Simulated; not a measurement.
**C2H5GeNO: rigid torsion scan from a Python script**

Aim: a rigid torsion scan, for C2H5GeNO, run from a script.

Computed with the Python package of the program. Level of theory: r2SCAN0/def2-SVP.

### Step 1. The structure

Bond lengths: N1–C2 1.262 Å, C2–C3 1.458 Å, C2–Ge4 2.081 Å, C3–Ge4 1.774 Å, Ge4–O5 1.737 Å, N1–H6 1.105 Å, C3–H7 1.171 Å, C3–H8 1.074 Å, Ge4–H9 1.591 Å, O5–H10 1.017 Å. Angles (14 of 17 angles, heavy atoms first): N1–C2–C3 148.5°, N1–C2–Ge4 154.5°, C3–C2–Ge4 56.9°, C2–C3–Ge4 79.5°, C2–Ge4–C3 43.5°, C2–Ge4–O5 108.9°, C3–Ge4–O5 119.4°, C2–N1–H6 115.9°, C2–C3–H7 112.0°, C2–C3–H8 116.3°, Ge4–C3–H7 111.5°, Ge4–C3–H8 118.1°, C2–Ge4–H9 100.6°, C3–Ge4–H9 121.0°.

The script holds or builds the structure itself.

### Step 2. The script

torsion_c2h5geno.py

```python
"""Energy of C2H5GeNO as one group turns about a bond."""

import logging
import sys

import dft as az
from ase import Atoms

logging.basicConfig(stream=sys.stdout, format="%(levelname)s:%(name)s:%(message)s")
logger = logging.getLogger("run")
logger.setLevel(logging.INFO)

atoms = Atoms(["N", "C", "C", "Ge", "O", "H", "H", "H", "H", "H"], positions=[
    (-0.9467, -0.3781, 1.8649),
    (-0.3435, -0.4456, 0.7579),
    (0.6326, -1.1241, -0.086),
    (0.1741, 0.2241, -1.1437),
    (1.0039, 1.7427, -0.9983),
    (-1.6847, 0.4387, 1.9645),
    (1.7248, -0.9998, 0.3181),
    (0.38, -2.1203, -0.3981),
    (-1.2577, 0.2704, -1.837),
    (0.4003, 2.3409, -0.4392),
])

# start the scan from a relaxed geometry
first = (
    az.Crystal.molecule_from_ase(atoms).calculation()
    .basis(gaussian="def2-SVP")
    .functional("r2scan0")
    .relax(force_tolerance=0.02, max_steps=80)
)
atoms.positions = first.run(threads=1).report["positions_ang"]

start = atoms.get_dihedral(1, 3, 4, 9)
energies = {}
for turn in range(0, 360, 40):
    turned = atoms.copy()
    turned.set_dihedral(1, 3, 4, 9, start + turn, indices=[4, 9])
    calculation = az.Crystal.molecule_from_ase(turned).calculation().basis(gaussian="def2-SVP").functional("r2scan0")
    energies[round((start + turn) % 360)] = calculation.run(threads=1).report["free_energy_ev"]
floor = min(energies.values())
logger.info("dihedral C1-Ge3-O4-H9 (deg)   E - E(min) (kcal/mol)")
for angle, e in sorted(energies.items()):
    logger.info(f"{angle:8d} {23.060548 * (e - floor):14.3f}  " + "#" * int(30 * (e - floor) / max(max(energies.values()) - floor, 1e-9)))
```

### Step 3. Launch

Command:

```
python torsion_c2h5geno.py
```

The program printed:

```text
INFO:run:dihedral C1-Ge3-O4-H9 (deg)   E - E(min) (kcal/mol)
INFO:run:      29          0.378  ########
INFO:run:      69          0.608  #############
INFO:run:     109          0.712  ###############
INFO:run:     149          1.030  ######################
INFO:run:     189          1.358  ##############################
INFO:run:     229          0.939  ####################
INFO:run:     269          0.247  #####
INFO:run:     309          0.000
INFO:run:     349          0.096  ##
```

It took 3.4 min on 1 thread of Arm Neoverse V2, shared host; peak memory 0.37 GiB.

### Step 4. Path of the relaxation of run 0

Relaxation path:

```
step  E - E(step 1) (eV)  largest force component (eV/Å)
   1              0.0000                          4.6611
   2             -1.0457                          2.1012
   3             -1.4931                          0.7878
   4             -1.4942                          0.5356
   5             -1.5298                          1.3545
   6             -1.4897                          0.8513
   7             -1.5843                          0.0846
   8             -1.5853                          0.0325
   9             -1.5856                          0.0181
```

Step 1 is the start. Step 6 was tried and not accepted.

Before: Bond lengths: N1–C2 1.262 Å, C2–C3 1.458 Å, C2–Ge4 2.081 Å, C3–Ge4 1.774 Å, Ge4–O5 1.737 Å, N1–H6 1.105 Å, C3–H7 1.171 Å, C3–H8 1.074 Å, Ge4–H9 1.591 Å, O5–H10 1.017 Å. Angles (14 of 17 angles, heavy atoms first): N1–C2–C3 148.5°, N1–C2–Ge4 154.5°, C3–C2–Ge4 56.9°, C2–C3–Ge4 79.5°, C2–Ge4–C3 43.5°, C2–Ge4–O5 108.9°, C3–Ge4–O5 119.4°, C2–N1–H6 115.9°, C2–C3–H7 112.0°, C2–C3–H8 116.3°, Ge4–C3–H7 111.5°, Ge4–C3–H8 118.1°, C2–Ge4–H9 100.6°, C3–Ge4–H9 121.0°.

After: Bond lengths: N1–C2 1.253 Å, C2–C3 1.498 Å, C2–Ge4 1.945 Å, C3–Ge4 1.953 Å, Ge4–O5 1.770 Å, N1–H6 1.020 Å, C3–H7 1.096 Å, C3–H8 1.095 Å, Ge4–H9 1.521 Å, O5–H10 0.958 Å. Angles (14 of 17 angles, heavy atoms first): N1–C2–C3 134.1°, N1–C2–Ge4 157.7°, C3–C2–Ge4 67.7°, C2–C3–Ge4 67.1°, C2–Ge4–C3 45.2°, C2–Ge4–O5 121.4°, C3–Ge4–O5 115.8°, C2–N1–H6 111.1°, C2–C3–H7 114.5°, C2–C3–H8 117.0°, Ge4–C3–H7 115.3°, Ge4–C3–H8 123.3°, C2–Ge4–H9 125.1°, C3–Ge4–H9 121.9°.

Run 0 is this relaxation; the runs after it count from 1.

### Step 5. What each run gave

One row for each of the 9 runs:

```csv
run,turn (°),energy from run 1 (eV),SCF cycles,CPU time (s)
1,0,0.0000,20,9.8
2,40,0.0042,18,9.1
3,80,0.0164,18,9.1
4,120,0.0264,19,9.2
5,160,0.0309,19,9.2
6,200,0.0446,19,9.3
7,240,0.0589,19,9.3
8,280,0.0407,20,9.8
9,320,0.0107,20,9.8
```

### Step 6. Outcome

| quantity | value |
| --- | --- |
| runs compared | 9 |
| range of energy | 0.059 eV |
| lowest point, turn (°) | 0 |

What this shows: The lowest point lies at a turn of 0°, the highest 0.059 eV (5.7 kJ/mol) above it at 240°. The grid can miss the true lowest and highest points, and the rest of the molecule is held rigid. Run 0: The relaxation took 7 moves; the largest shift is 0.428 Å, of atom 10 (H). The scan is rigid and the energies are electronic, in a modest basis. With rigid groups the curve can differ much from the relaxed path, the start wasn't checked as a minimum of this torsion, and equivalent turns needn't return to the same energy.
